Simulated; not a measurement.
# A two-dimensional sheet of WSe₂ of the 1H type: a line through an energy map, part 2 of 3

One line of a two-coordinate grid on a two-dimensional sheet of WSe₂ of the 1H type (3 atoms in the cell): lattice constant a of the sheet (both vectors scaled alike) is varied, at thickness: height of Se2 above Se3, all heights scaled alike = 3.427 Å.

DFT PBE+D3(BJ), scalar-relativistic, plane waves, PAW. The steps go on from the part before.

### 7 Point (3.286 Å, 3.427 Å)

Contents of input.yaml:

```yaml
crystal:
  lattice:
    - [3.286, 0.0, 0.0]
    - [-1.643, 2.8457594768, 0.0]
    - [0.0, 0.0, 32.0]
  atoms:
    - { symbol: W, position: [0.0, 0.0, 0.5] }
    - { symbol: Se, position: [0.3333333333, 0.6666666667, 0.553546875] }
    - { symbol: Se, position: [0.3333333333, 0.6666666667, 0.446453125] }
  periodic: [true, true, false]
basis:
  ecutwfc: 420
kpoints:
  mp_grid: { grid: [9, 9, 1] }
hamiltonian:
  xc: pbe
  pseudopotentials: { kind: paw, paw: { folder: soft_1 } }
  dispersion: d3bj
scf:
  occupations: { method: gaussian, width: 0.02 }
output:
  forces: true
  stress: true
  eigenvalues: true
```

Launch:

```bash
dft run input.yaml --threads 1 --pin off --max-ram 3072MiB --backend cpu --events-out ev --progress --plain --runs-dir out
```

What it wrote:

```text
Warning: RAYON_NUM_THREADS=1 ignored (pool sized by the plan → 1); use --threads N
Engine: dft, aarch64-unknown-linux-gnu
Pseudopotentials: kind: paw
Pseudopotential: W, paw, valence charge 14, recommended cutoff 420 eV (normal), <dir>
Pseudopotential: Se, paw, valence charge 16, recommended cutoff 420 eV (normal), <dir>
Functional definition: PBE
  parameter kappa = 0.804
  parameter beta = 0.06672455060314922
  exchange = pbe_x(kappa = kappa, mu = beta*pi^2/3)
  correlation = pbe_c(beta = beta)
Crystal: 3 atoms, lattice volume = 299.237 Å³
Basis set: ecut = 420 eV, 5951 PW (Γ), exchange–correlation on 48×48×432 points (8 copies of the dense FFT grid, shifted against one another)
Bands: 28, of which v1, the nominal top of the filled ones, is band 23 counted from 1 (22 counted from 0)
Symmetry: 12 space group operations
Space group: P-6m2 (ITA 187), of the structure as read, at distance tolerance 6.7e-5 Å
k-points: 12 of 81 (time reversal used)
Non-local potential: W, projectors of the file, l = 0: 3, l = 1: 2, l = 2: 2, l = 3: 1
Non-local potential: Se, projectors of the file, l = 0: 2, l = 1: 2, l = 2: 3, l = 3: 1
PAW form: soft (Blöchl's): semilocal exchange-correlation on the pseudo side does not see the compensation charge
PAW one-centre angular grid: W, 590 points (default); XC on 64 Gauss nodes
PAW one-centre angular grid: Se, 590 points (default); XC on 64 Gauss nodes
Initial density: superposition of atomic densities (neutral atoms: chi_scale 0, normalization atom)
Initial wavefunctions: pseudopotential atomic-orbital guess
Functional: x = pbe(κ = 0.804, μ = 0.2195149727645171), c = pbe(β = 0.06672455060314922)
iter 1 solved again at ethr=2.39e-3 eV; its pass at ethr=3.10e-3 eV (dr2=1.10e0 eV) is discarded
SCF iter   1: F=—  HF=-21327.065688 eV  |F-HF|=—  |Δ(HF+E_count)|=         —  Δρ=1.53e-2  dr2=1.09e0  ethr=2.39e-3  ⟨swp⟩=1.7  Hψ=2907  notcnv=0
preconditioner: auto → Resta (q_TF=auto, 1.997 Å⁻¹)  ε∞=2.0  [insulator: Δε(μ)=1.668 eV  Ē_g=8.923 eV  σ=0.020 eV  W_gap=1.00  n_scr=20 (ndim 8)  ℏωp=9.1 eV  f_vac=0.769  D(μ)=0.00/eV (n_scr^D=0)  ε∞_Penn≈2.0  vacuum switching on, ρ_ref=5.8e-3 e/Å³]
SCF iter   2: F=—  HF=-21326.792242 eV  |F-HF|=—  |Δ(HF+E_count)|=   2.73e-1  Δρ=7.88e-3  dr2=1.63e-1  ethr=2.37e-3  ⟨swp⟩=3.6  Hψ=670  notcnv=0  defer=2
SCF iter   3: F=—  HF=-21326.802518 eV  |F-HF|=—  |Δ(HF+E_count)|=   1.03e-2  Δρ=5.21e-3  dr2=2.96e-1  ethr=3.54e-4  ⟨swp⟩=3.9  Hψ=778  notcnv=0  defer=12
SCF iter   4: F=—  HF=-21326.763119 eV  |F-HF|=—  |Δ(HF+E_count)|=   3.94e-2  Δρ=1.80e-3  dr2=1.04e-2  ethr=3.54e-4  ⟨swp⟩=2.9  Hψ=491  notcnv=0  defer=12
SCF iter   5: F=—  HF=-21326.762826 eV  |F-HF|=—  |Δ(HF+E_count)|=   2.94e-4  Δρ=3.18e-4  dr2=2.72e-4  ethr=2.27e-5  ⟨swp⟩=3.6  Hψ=728  notcnv=0  defer=12
SCF iter   6: F=—  HF=-21326.762897 eV  |F-HF|=—  |Δ(HF+E_count)|=   7.19e-5  Δρ=1.12e-4  dr2=2.18e-5  ethr=5.91e-7  ⟨swp⟩=3.8  Hψ=778  notcnv=0  defer=12
SCF iter   7: F=—  HF=-21326.762914 eV  |F-HF|=—  |Δ(HF+E_count)|=   1.61e-5  Δρ=1.42e-5  dr2=6.46e-7  ethr=4.74e-8  ⟨swp⟩=3.2  Hψ=674  notcnv=0  defer=12
SCF iter   8: F=-21326.762914 eV  HF=-21326.762914 eV  |F-HF|=1.14e-8  |Δ(HF+E_count)|=   1.92e-8  Δρ=6.39e-6  dr2=8.14e-8  ethr=2.17e-10  ⟨swp⟩=18.3  Hψ=2258  notcnv=0
SCF 1 converged in 8 iterations: F = -21326.762914 eV  dr2 = 8.14e-8
SCF converged after 8 iterations
Free energy (F): -21326.762914 eV
Harris-Foulkes:  -21326.762914 eV  (|F-HF|=1.14e-8)
Internal energy: -21326.762914 eV  (E = F + TS)
E sigma→0 (E₀):  -21326.762914 eV
Fermi energy:    -4.200484 eV
--- Per-component energies (eV) ---
  E_band       = -1653.536883
  E_kinetic    = 642.670517
  E_local      = -133941.764529  (includes V_loc(G=0)·N_el)
  E_nonlocal   = -733.713102
  E_hartree    = 66664.680564
  E_xc         = -437.932755
  E_vxc        = -412.236113  (∫ρ·V_xc dr)
  E_paw        = -12837.559415  (= ΣΔE_a)
  E_vpaw       = -537.851910  (= ΣTr[D̂ρ^β])
  E_aug_tail   = -0.000618  (compensation charges beyond the density's cutoff)
  E_ewald      = 59317.861102
  E_disp       = -1.004676  (pairwise vdW)
  E_smearing   = -0.000000  (= −TS)
  E_closure    = -0.000000  (closes the sum)
  Σ components = -21326.762914   (vs F -21326.762914, Δ=0.00e0)
--- Forces (eV/Å), atoms counted from 1 ---
  atom   1  W     -0.00000000     0.00000000     0.00000000
  atom   2  Se    -0.00000000    -0.00000000    -0.48470528
  atom   3  Se    -0.00000000    -0.00000000     0.48470528
  max |Σ_I F_I| component: 5.55e-17 eV/Å
--- 2D stress c σ (N/m, compression-positive) ---
       -1.041900       0.000000       0.000000
        0.000000      -1.041900       0.000000
        0.000000       0.000000       0.000000
  P = ½ c Tr σ = -1.0419 N/m
--- Band table (eV; the first three rows and the last of 12) ---
  k-point 0: bands = ["-79.0469", "-52.5682", "-52.5682", "-52.5677", "-52.5677", "-52.5388", "-52.5388", "-52.5379", "-52.5379", "-52.5273", "-52.5257", "-43.2937", "-43.1485", "-43.1485", "-19.7468", "-18.5974", "-11.2310", "-7.3625", "-7.1832", "-7.1832", "-6.0871", "-6.0871", "-5.5378", "-2.0602", "-2.0602", "-1.9654", "-1.9654", "-0.8192"]
  k-point 1: bands = ["-79.0457", "-52.5681", "-52.5678", "-52.5676", "-52.5672", "-52.5389", "-52.5389", "-52.5382", "-52.5379", "-52.5270", "-52.5254", "-43.2883", "-43.1759", "-43.1549", "-19.5635", "-18.4991", "-10.9907", "-7.7285", "-7.6678", "-7.0062", "-6.3885", "-6.1711", "-5.5751", "-2.6610", "-2.4178", "-2.1862", "-1.7732", "-0.3507"]
  k-point 2: bands = ["-79.0427", "-52.5680", "-52.5679", "-52.5663", "-52.5659", "-52.5392", "-52.5391", "-52.5389", "-52.5381", "-52.5264", "-52.5248", "-43.2745", "-43.2447", "-43.1711", "-19.0571", "-18.2293", "-10.3798", "-8.8913", "-8.4049", "-6.9953", "-6.6535", "-6.5576", "-5.8929", "-3.2178", "-2.5776", "-2.4037", "-1.2564", "0.2972"]
  k-point 11: bands = ["-79.0354", "-52.5663", "-52.5652", "-52.5652", "-52.5650", "-52.5406", "-52.5400", "-52.5391", "-52.5389", "-52.5251", "-52.5232", "-43.3205", "-43.2975", "-43.2413", "-17.4441", "-17.3828", "-10.3302", "-10.2422", "-9.3442", "-8.7177", "-8.3599", "-7.4781", "-5.0142", "-3.2857", "-2.3755", "-1.5940", "-0.1276", "0.5823"]
```

It took 11 s on 1 thread of Arm Neoverse V2, shared host; peak memory 0.44 GiB.

This gives gap on the mesh 1.63 eV; ionisation potential 5.01 eV; electron affinity 3.39 eV.

### 8 Grid point (3.330 Å, 3.427 Å)

Changes to input.yaml since step 7:

```diff
@@ -2,4 +2,4 @@
   lattice:
-    - [3.286, 0.0, 0.0]
-    - [-1.643, 2.8457594768, 0.0]
+    - [3.33, 0.0, 0.0]
+    - [-1.665, 2.8838645946, 0.0]
     - [0.0, 0.0, 32.0]
```

Launch:

```bash
dft run input.yaml --threads 1 --pin off --max-ram 3072MiB --backend cpu --events-out ev --progress --plain --runs-dir out
```

What it wrote:

```text
[... 35 lines left out ...]
SCF 1 converged in 9 iterations: F = -21326.727798 eV  dr2 = 2.69e-9
SCF converged after 9 iterations
Free energy (F): -21326.727798 eV
Harris-Foulkes:  -21326.727798 eV  (|F-HF|=4.44e-10)
Internal energy: -21326.727798 eV  (E = F + TS)
E sigma→0 (E₀):  -21326.727798 eV
Fermi energy:    -4.249998 eV
--- Per-component energies (eV) ---
  E_band       = -1654.068966
  E_kinetic    = 640.618771
  E_local      = -130640.463135  (includes V_loc(G=0)·N_el)
  E_nonlocal   = -733.584509
  E_hartree    = 65014.233853
  E_xc         = -437.071670
  E_vxc        = -411.094105  (∫ρ·V_xc dr)
  E_paw        = -12837.595622  (= ΣΔE_a)
  E_vpaw       = -538.002878  (= ΣTr[D̂ρ^β])
  E_aug_tail   = -0.000597  (compensation charges beyond the density's cutoff)
  E_ewald      = 57668.112481
  E_disp       = -0.977369  (pairwise vdW)
  E_smearing   = -0.000000  (= −TS)
  E_closure    = 0.000000  (closes the sum)
  Σ components = -21326.727798   (vs F -21326.727798, Δ=0.00e0)
--- Forces (eV/Å), atoms counted from 1 ---
  atom   1  W      0.00000000     0.00000000     0.00000000
  atom   2  Se     0.00000000    -0.00000000    -0.73338955
  atom   3  Se     0.00000000    -0.00000000     0.73338955
  max |Σ_I F_I| component: 1.11e-16 eV/Å
--- 2D stress c σ (N/m, compression-positive) ---
       -3.364516       0.000000       0.000000
       -0.000000      -3.364516       0.000000
        0.000000       0.000000       0.000000
  P = ½ c Tr σ = -3.3645 N/m
--- Band table (eV; the first three rows and the last of 12) ---
  k-point 0: bands = ["-79.1435", "-52.5900", "-52.5900", "-52.5896", "-52.5896", "-52.5608", "-52.5608", "-52.5600", "-52.5600", "-52.5493", "-52.5477", "-43.3573", "-43.2482", "-43.2482", "-19.6070", "-18.4914", "-11.1056", "-7.2741", "-7.2307", "-7.2307", "-6.1802", "-6.1802", "-5.4640", "-2.2221", "-2.2221", "-2.1267", "-2.1267", "-0.9303"]
  k-point 1: bands = ["-79.1426", "-52.5899", "-52.5897", "-52.5895", "-52.5892", "-52.5609", "-52.5609", "-52.5602", "-52.5600", "-52.5491", "-52.5475", "-43.3527", "-43.2717", "-43.2538", "-19.4344", "-18.3994", "-10.8766", "-7.7603", "-7.5952", "-7.0649", "-6.4664", "-6.2283", "-5.5181", "-2.7604", "-2.5592", "-2.3336", "-1.9443", "-0.4125"]
  k-point 2: bands = ["-79.1401", "-52.5898", "-52.5898", "-52.5884", "-52.5881", "-52.5611", "-52.5611", "-52.5608", "-52.5601", "-52.5485", "-52.5469", "-43.3410", "-43.3307", "-43.2677", "-18.9588", "-18.1480", "-10.2926", "-8.8885", "-8.3363", "-7.0455", "-6.6488", "-6.6439", "-5.8581", "-3.2462", "-2.7069", "-2.5301", "-1.4346", "0.2435"]
  k-point 11: bands = ["-79.1342", "-52.5884", "-52.5875", "-52.5875", "-52.5873", "-52.5623", "-52.5617", "-52.5610", "-52.5609", "-52.5474", "-52.5456", "-43.3961", "-43.3761", "-43.3129", "-17.4700", "-17.3724", "-10.2047", "-10.1518", "-9.2578", "-8.7126", "-8.2952", "-7.4360", "-5.0435", "-3.4565", "-2.3841", "-1.7447", "-0.3777", "0.5064"]
```

It took 12 s on 1 thread of Arm Neoverse V2, shared host; peak memory 0.45 GiB.

From the log: gap on the mesh 1.59 eV; ionisation potential 5.04 eV; electron affinity 3.46 eV.

### 9 Grid point (3.373 Å, 3.427 Å)

Changes to input.yaml since step 8:

```diff
@@ -2,4 +2,4 @@
   lattice:
-    - [3.33, 0.0, 0.0]
-    - [-1.665, 2.8838645946, 0.0]
+    - [3.373, 0.0, 0.0]
+    - [-1.6865, 2.921103687, 0.0]
     - [0.0, 0.0, 32.0]
```

Launch:

```bash
dft run input.yaml --threads 1 --pin off --max-ram 3072MiB --backend cpu --events-out ev --progress --plain --runs-dir out
```

What it wrote:

```text
Warning: RAYON_NUM_THREADS=1 ignored (pool sized by the plan → 1); use --threads N
Engine: dft, aarch64-unknown-linux-gnu
Pseudopotentials: kind: paw
Pseudopotential: W, paw, valence charge 14, recommended cutoff 420 eV (normal), <dir>
Pseudopotential: Se, paw, valence charge 16, recommended cutoff 420 eV (normal), <dir>
Functional definition: PBE
  parameter kappa = 0.804
  parameter beta = 0.06672455060314922
  exchange = pbe_x(kappa = kappa, mu = beta*pi^2/3)
  correlation = pbe_c(beta = beta)
Crystal: 3 atoms, lattice volume = 315.292 Å³
Basis set: ecut = 420 eV, 6215 PW (Γ), exchange–correlation on 48×48×432 points (8 copies of the dense FFT grid, shifted against one another)
Bands: 28, of which v1, the nominal top of the filled ones, is band 23 counted from 1 (22 counted from 0)
Symmetry: 12 space group operations
Space group: P-6m2 (ITA 187), of the structure as read, at distance tolerance 6.8e-5 Å
k-points: 12 of 81 (time reversal used)
Non-local potential: W, projectors of the file, l = 0: 3, l = 1: 2, l = 2: 2, l = 3: 1
Non-local potential: Se, projectors of the file, l = 0: 2, l = 1: 2, l = 2: 3, l = 3: 1
PAW form: soft (Blöchl's): semilocal exchange-correlation on the pseudo side does not see the compensation charge
PAW one-centre angular grid: W, 590 points (default); XC on 64 Gauss nodes
PAW one-centre angular grid: Se, 590 points (default); XC on 64 Gauss nodes
Initial density: superposition of atomic densities (neutral atoms: chi_scale 0, normalization atom)
Initial wavefunctions: pseudopotential atomic-orbital guess
Functional: x = pbe(κ = 0.804, μ = 0.2195149727645171), c = pbe(β = 0.06672455060314922)
iter 1 solved again at ethr=2.11e-3 eV; its pass at ethr=3.10e-3 eV (dr2=9.69e-1 eV) is discarded
SCF iter   1: F=—  HF=-21326.935161 eV  |F-HF|=—  |Δ(HF+E_count)|=         —  Δρ=1.55e-2  dr2=9.65e-1  ethr=2.11e-3  ⟨swp⟩=1.7  Hψ=2801  notcnv=0
preconditioner: auto → Resta (q_TF=auto, 1.980 Å⁻¹)  ε∞=2.1  [insulator: Δε(μ)=1.424 eV  Ē_g=8.626 eV  σ=0.020 eV  W_gap=1.00  n_scr=20 (ndim 8)  ℏωp=8.9 eV  f_vac=0.770  D(μ)=0.00/eV (n_scr^D=0)  ε∞_Penn≈2.1  vacuum switching on, ρ_ref=5.4e-3 e/Å³]
SCF iter   2: F=—  HF=-21326.685496 eV  |F-HF|=—  |Δ(HF+E_count)|=   2.50e-1  Δρ=6.83e-3  dr2=1.45e-1  ethr=2.10e-3  ⟨swp⟩=3.3  Hψ=620  notcnv=0
SCF iter   3: F=—  HF=-21326.676977 eV  |F-HF|=—  |Δ(HF+E_count)|=   8.52e-3  Δρ=3.92e-3  dr2=1.35e-1  ethr=3.16e-4  ⟨swp⟩=4.2  Hψ=700  notcnv=0  defer=5
SCF iter   4: F=—  HF=-21326.661250 eV  |F-HF|=—  |Δ(HF+E_count)|=   1.57e-2  Δρ=1.64e-3  dr2=1.60e-2  ethr=2.94e-4  ⟨swp⟩=3.1  Hψ=570  notcnv=0  defer=10
SCF iter   5: F=—  HF=-21326.659373 eV  |F-HF|=—  |Δ(HF+E_count)|=   1.88e-3  Δρ=4.03e-4  dr2=4.52e-4  ethr=3.47e-5  ⟨swp⟩=3.1  Hψ=561  notcnv=0  defer=12
SCF iter   6: F=—  HF=-21326.659524 eV  |F-HF|=—  |Δ(HF+E_count)|=   1.51e-4  Δρ=1.10e-4  dr2=2.84e-5  ethr=9.84e-7  ⟨swp⟩=3.1  Hψ=683  notcnv=0  defer=12
SCF iter   7: F=—  HF=-21326.659538 eV  |F-HF|=—  |Δ(HF+E_count)|=   1.35e-5  Δρ=1.75e-5  dr2=1.76e-6  ethr=6.17e-8  ⟨swp⟩=3.1  Hψ=674  notcnv=0  defer=12
SCF iter   8: F=-21326.659537 eV  HF=-21326.659537 eV  |F-HF|=2.06e-8  |Δ(HF+E_count)|=   3.98e-7  Δρ=6.22e-6  dr2=5.94e-8  ethr=2.17e-10  ⟨swp⟩=15.9  Hψ=2470  notcnv=0
SCF 1 converged in 8 iterations: F = -21326.659537 eV  dr2 = 5.94e-8
SCF converged after 8 iterations
Free energy (F): -21326.659537 eV
Harris-Foulkes:  -21326.659537 eV  (|F-HF|=2.06e-8)
Internal energy: -21326.659537 eV  (E = F + TS)
E sigma→0 (E₀):  -21326.659537 eV
Fermi energy:    -4.344799 eV
--- Per-component energies (eV) ---
  E_band       = -1654.607428
  E_kinetic    = 638.748280
  E_local      = -127540.014717  (includes V_loc(G=0)·N_el)
  E_nonlocal   = -733.450548
  E_hartree    = 63464.154308
  E_xc         = -436.267017
  E_vxc        = -410.025826  (∫ρ·V_xc dr)
  E_paw        = -12837.641481  (= ΣΔE_a)
  E_vpaw       = -538.151218  (= ΣTr[D̂ρ^β])
  E_aug_tail   = -0.000582  (compensation charges beyond the density's cutoff)
  E_ewald      = 56118.763911
  E_disp       = -0.951691  (pairwise vdW)
  E_smearing   = -0.000000  (= −TS)
  E_closure    = 0.000000  (closes the sum)
  Σ components = -21326.659537   (vs F -21326.659537, Δ=0.00e0)
--- Forces (eV/Å), atoms counted from 1 ---
  atom   1  W      0.00000000     0.00000000     0.00000000
  atom   2  Se     0.00000000    -0.00000000    -0.95430508
  atom   3  Se     0.00000000    -0.00000000     0.95430508
  max |Σ_I F_I| component: 2.22e-16 eV/Å
--- 2D stress c σ (N/m, compression-positive) ---
       -5.350311       0.000000       0.000000
       -0.000000      -5.350311       0.000000
        0.000000       0.000000       0.000000
  P = ½ c Tr σ = -5.3503 N/m
--- Band table (eV; the first three rows and the last of 12) ---
  k-point 0: bands = ["-79.2353", "-52.6118", "-52.6118", "-52.6114", "-52.6114", "-52.5827", "-52.5827", "-52.5819", "-52.5819", "-52.5711", "-52.5696", "-43.4196", "-43.3419", "-43.3419", "-19.4787", "-18.3953", "-10.9881", "-7.2749", "-7.2749", "-7.1921", "-6.2645", "-6.2645", "-5.4018", "-2.3720", "-2.3720", "-2.2758", "-2.2758", "-1.0600"]
  k-point 1: bands = ["-79.2345", "-52.6117", "-52.6115", "-52.6114", "-52.6111", "-52.5828", "-52.5828", "-52.5821", "-52.5819", "-52.5710", "-52.5694", "-43.4157", "-43.3621", "-43.3467", "-19.3161", "-18.3093", "-10.7696", "-7.7895", "-7.5308", "-7.1193", "-6.5366", "-6.2766", "-5.4711", "-2.8523", "-2.6906", "-2.4706", "-2.1031", "-0.4910"]
  k-point 2: bands = ["-79.2325", "-52.6116", "-52.6115", "-52.6104", "-52.6101", "-52.5829", "-52.5829", "-52.5826", "-52.5820", "-52.5705", "-52.5689", "-43.4129", "-43.4058", "-43.3587", "-18.8692", "-18.0749", "-10.2111", "-8.8834", "-8.2741", "-7.0900", "-6.7231", "-6.6412", "-5.8286", "-3.2769", "-2.8283", "-2.6497", "-1.6014", "0.1842"]
  k-point 11: bands = ["-79.2277", "-52.6103", "-52.6096", "-52.6096", "-52.6095", "-52.5840", "-52.5834", "-52.5827", "-52.5827", "-52.5695", "-52.5678", "-43.4695", "-43.4519", "-43.3818", "-17.4925", "-17.3629", "-10.0875", "-10.0689", "-9.1772", "-8.7055", "-8.2358", "-7.3953", "-5.0755", "-3.6141", "-2.3990", "-1.8929", "-0.6137", "0.4293"]
```

It took 11 s on 1 thread of Arm Neoverse V2, shared host; peak memory 0.45 GiB.

Read from this run: gap on the mesh 1.46 eV; ionisation potential 5.08 eV; electron affinity 3.61 eV.

(Continued in part 3 of 3.)
